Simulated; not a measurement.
## Molecular dynamics of Cu₅Sb₂Se₈, charge -1

input.yaml

```yaml
accuracy: low
crystal:
  lattice:
    - [5.777692, 0.0, 0.0]
    - [0.0, 5.777692, 0.0]
    - [0.0, 0.0, 11.482802]
  atoms:
    - { symbol: Cu, position: [0.03893075, -0.01489705, 0.44813646] }
    - { symbol: Cu, position: [-0.00798146, 0.45384725, 0.27617034] }
    - { symbol: Sb, position: [0.01553908, -0.07703866, -0.02672056] }
    - { symbol: Se, position: [0.3252993, 0.24434783, 0.86087298] }
    - { symbol: Se, position: [0.32118556, 0.20678944, 0.31836961] }
    - { symbol: Se, position: [0.19857275, 0.72179628, 0.6252602] }
    - { symbol: Se, position: [0.82429501, 0.1472333, 0.6028413] }
    - { symbol: Cu, position: [-0.02052876, 0.44853162, 0.71685458] }
    - { symbol: Cu, position: [0.54501726, 0.41309825, 0.02148129] }
    - { symbol: Cu, position: [0.4328141, -0.05522574, 0.73983201] }
    - { symbol: Sb, position: [0.53174399, 0.46102212, 0.49397062] }
    - { symbol: Se, position: [0.77914667, 0.73446333, 0.34435955] }
    - { symbol: Se, position: [0.71983165, 0.6585397, 0.85325831] }
    - { symbol: Se, position: [0.77683793, 0.18673946, 0.13206667] }
    - { symbol: Se, position: [0.30644181, 0.74065386, 0.09599526] }
total_charge: -1
basis:
  ecutwfc: 420.0
kpoints:
  mp_grid: { grid: [2, 2, 1] }
hamiltonian:
  xc: pbe
scf:
  occupations: { method: fermi_dirac, width: 0.05 }
  lower_state_search: "off"
md:
  timestep: 3
  n_steps: 230
  ensemble: nvt_langevin
  temperature: 1120.0
  initial_velocities: maxwell_boltzmann
  seed: 41495
  friction: 0.05
```

Launched with:

```bash
$ dft run input.yaml --threads 2 --pin off --max-ram 5120MiB --backend cpu --events-out ev --progress --plain --runs-dir out
```

It goes on from the last frame of an earlier run, with new velocities.

Output, in part (step lines):

```
md step     0: t =     0.00 fs  T =  1045.3 K  F+E_penalty+E_count = -89840.37055183 eV  E_kin = 2.026797 eV  (13 SCF iters)
md step     1: t =     3.00 fs  T =   993.5 K  F+E_penalty+E_count = -89840.37259040 eV  E_kin = 1.926248 eV  (10 SCF iters)
md step     2: t =     6.00 fs  T =  1147.1 K  F+E_penalty+E_count = -89840.38326728 eV  E_kin = 2.224178 eV  (10 SCF iters)
md step     3: t =     9.00 fs  T =   860.0 K  F+E_penalty+E_count = -89840.40906992 eV  E_kin = 1.667540 eV  (10 SCF iters)
md step     4: t =    12.00 fs  T =  1138.2 K  F+E_penalty+E_count = -89840.42453131 eV  E_kin = 2.206845 eV  (10 SCF iters)
md step     5: t =    15.00 fs  T =  1080.5 K  F+E_penalty+E_count = -89840.43287078 eV  E_kin = 2.094943 eV  (9 SCF iters)
md step     6: t =    18.00 fs  T =  1051.3 K  F+E_penalty+E_count = -89840.45739592 eV  E_kin = 2.038385 eV  (9 SCF iters)
md step     7: t =    21.00 fs  T =  1191.9 K  F+E_penalty+E_count = -89840.48785274 eV  E_kin = 2.311069 eV  (8 SCF iters)
[... lines left out ...]
md step   229: t =   687.00 fs  T =  1908.5 K  F+E_penalty+E_count = -89839.67691033 eV  E_kin = 3.700309 eV  (9 SCF iters)
md step   230: t =   690.00 fs  T =  1566.8 K  F+E_penalty+E_count = -89839.65595036 eV  E_kin = 3.037964 eV  (12 SCF iters)
```

The steps, from the saved trajectory:

```csv
time (fs),T (K),potential energy less start (eV)
0.0,1045,0.000
21.0,1192,-0.117
42.0,1093,0.008
63.0,771,0.244
84.0,923,0.138
105.0,946,-0.141
126.0,1129,-0.258
147.0,1017,-0.041
168.0,792,-0.210
189.0,1131,-0.031
210.0,736,0.267
231.0,1224,0.331
252.0,1052,0.645
273.0,1002,0.754
294.0,1249,0.350
315.0,965,0.572
336.0,1376,0.594
357.0,1464,0.737
378.0,799,0.755
399.0,1240,0.670
420.0,1347,0.449
441.0,973,1.100
462.0,1155,0.833
483.0,1332,0.599
504.0,697,0.591
525.0,1361,0.564
546.0,910,1.194
567.0,1208,1.242
588.0,1067,1.515
609.0,1018,1.546
630.0,1141,1.064
651.0,1519,1.147
672.0,1142,0.995
```

The run went to its last step. A run of 0.69 ps of so small a system gives no equilibrium averages. Limits of this set-up: coarse k mesh, low accuracy level, charged cell in a uniform background, uncorrected.

Mean squared displacements from the first frame to the last, about the centre of mass: Cu 0.30 Å², Sb 0.16 Å², Se 0.16 Å².

Last frame:

```xyz
15
Lattice="5.7777 0.0000 0.0000 0.0000 5.7777 0.0000 0.0000 0.0000 11.4828" Properties=species:S:1:pos:R:3
Cu 0.827 -0.112 5.172
Cu 0.605 2.799 2.516
Sb 0.360 -0.222 -0.807
Se 2.290 1.444 9.498
Se 2.488 1.138 3.983
Se 1.814 3.850 6.803
Se 4.829 0.440 6.709
Cu 0.370 2.041 7.796
Cu 3.310 2.827 -0.097
Cu 2.614 -0.766 8.742
Sb 3.848 2.836 5.326
Se 4.971 4.507 3.476
Se 4.450 3.515 9.529
Se 4.759 1.183 1.596
Se 1.962 4.317 1.021
```

The run took 19 min on 2 threads of Intel(R) Xeon(R) Platinum 8488C (Sapphire Rapids) (shared host), peak memory 1.2 GiB.
